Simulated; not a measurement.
# Ti3AlC: the cost of one run

Method: DFT PBEsol, scalar-relativistic, plane waves, PAW.

### Step 1. Starting point

Symmetry: Pm-3m, No. 221, cubic system. The conventional cell has a = 4.141 Å, b = 4.141 Å, c = 4.141 Å, α = 90.00°, β = 90.00°, γ = 90.00°. Around Ti (site symmetry 4/mmm) lie 2 C at 2.07 Å. Al (site symmetry m-3m) has 12 Ti at 2.93 Å as nearest neighbours. C (site symmetry m-3m) is surrounded by 6 Ti at 2.07 Å.

As a file:

```
Ti Al C
1.0
     4.14084    0.00000    0.00000
     0.00000    4.14084    0.00000
     0.00000    0.00000    4.14084
Ti Al C
3 1 1
Direct
  0.50000 0.50000 0.00000
  0.50000 0.00000 0.50000
  0.00000 0.50000 0.50000
  0.00000 0.00000 0.00000
  0.50000 0.50000 0.50000
```

It goes back to an entry of the Materials Project, which need not be the stable form.

It is the result of an earlier relaxation at this level (volume 14.20 Å³/atom; gap on the mesh: none (metal)).

### Step 2. Bulk reference on the slab's mesh

input.yaml reads:

```yaml
crystal:
  lattice:
    - [4.1408350619, 0.0, 0.0]
    - [0.0, 4.1408350619, 0.0]
    - [0.0, 0.0, 4.1408350619]
  atoms:
    - { symbol: Ti, position: [0.5, 0.0, 0.5] }
    - { symbol: Ti, position: [0.0, 0.5, 0.5] }
    - { symbol: Ti, position: [0.5, 0.5, 0.0] }
    - { symbol: Al, position: [0.0, 0.0, 0.0] }
    - { symbol: C, position: [0.5, 0.5, 0.5] }
basis:
  ecutwfc: 420
kpoints:
  mp_grid: { grid: [8, 8, 8] }
hamiltonian:
  xc: pbesol
scf:
  occupations: { method: gaussian, width: 0.1 }
output:
  forces: true
  stress: true
  eigenvalues: true
```

Command:

```console
$ dft run input.yaml --threads 1 --pin off --max-ram 2560MiB --backend cpu --events-out ev --progress --plain --runs-dir out
```

What time and memory should one allow on 1 thread of Intel Xeon Platinum 8488C (Sapphire Rapids), shared host?

About 3.5 s, with a peak of 0.39 GiB.
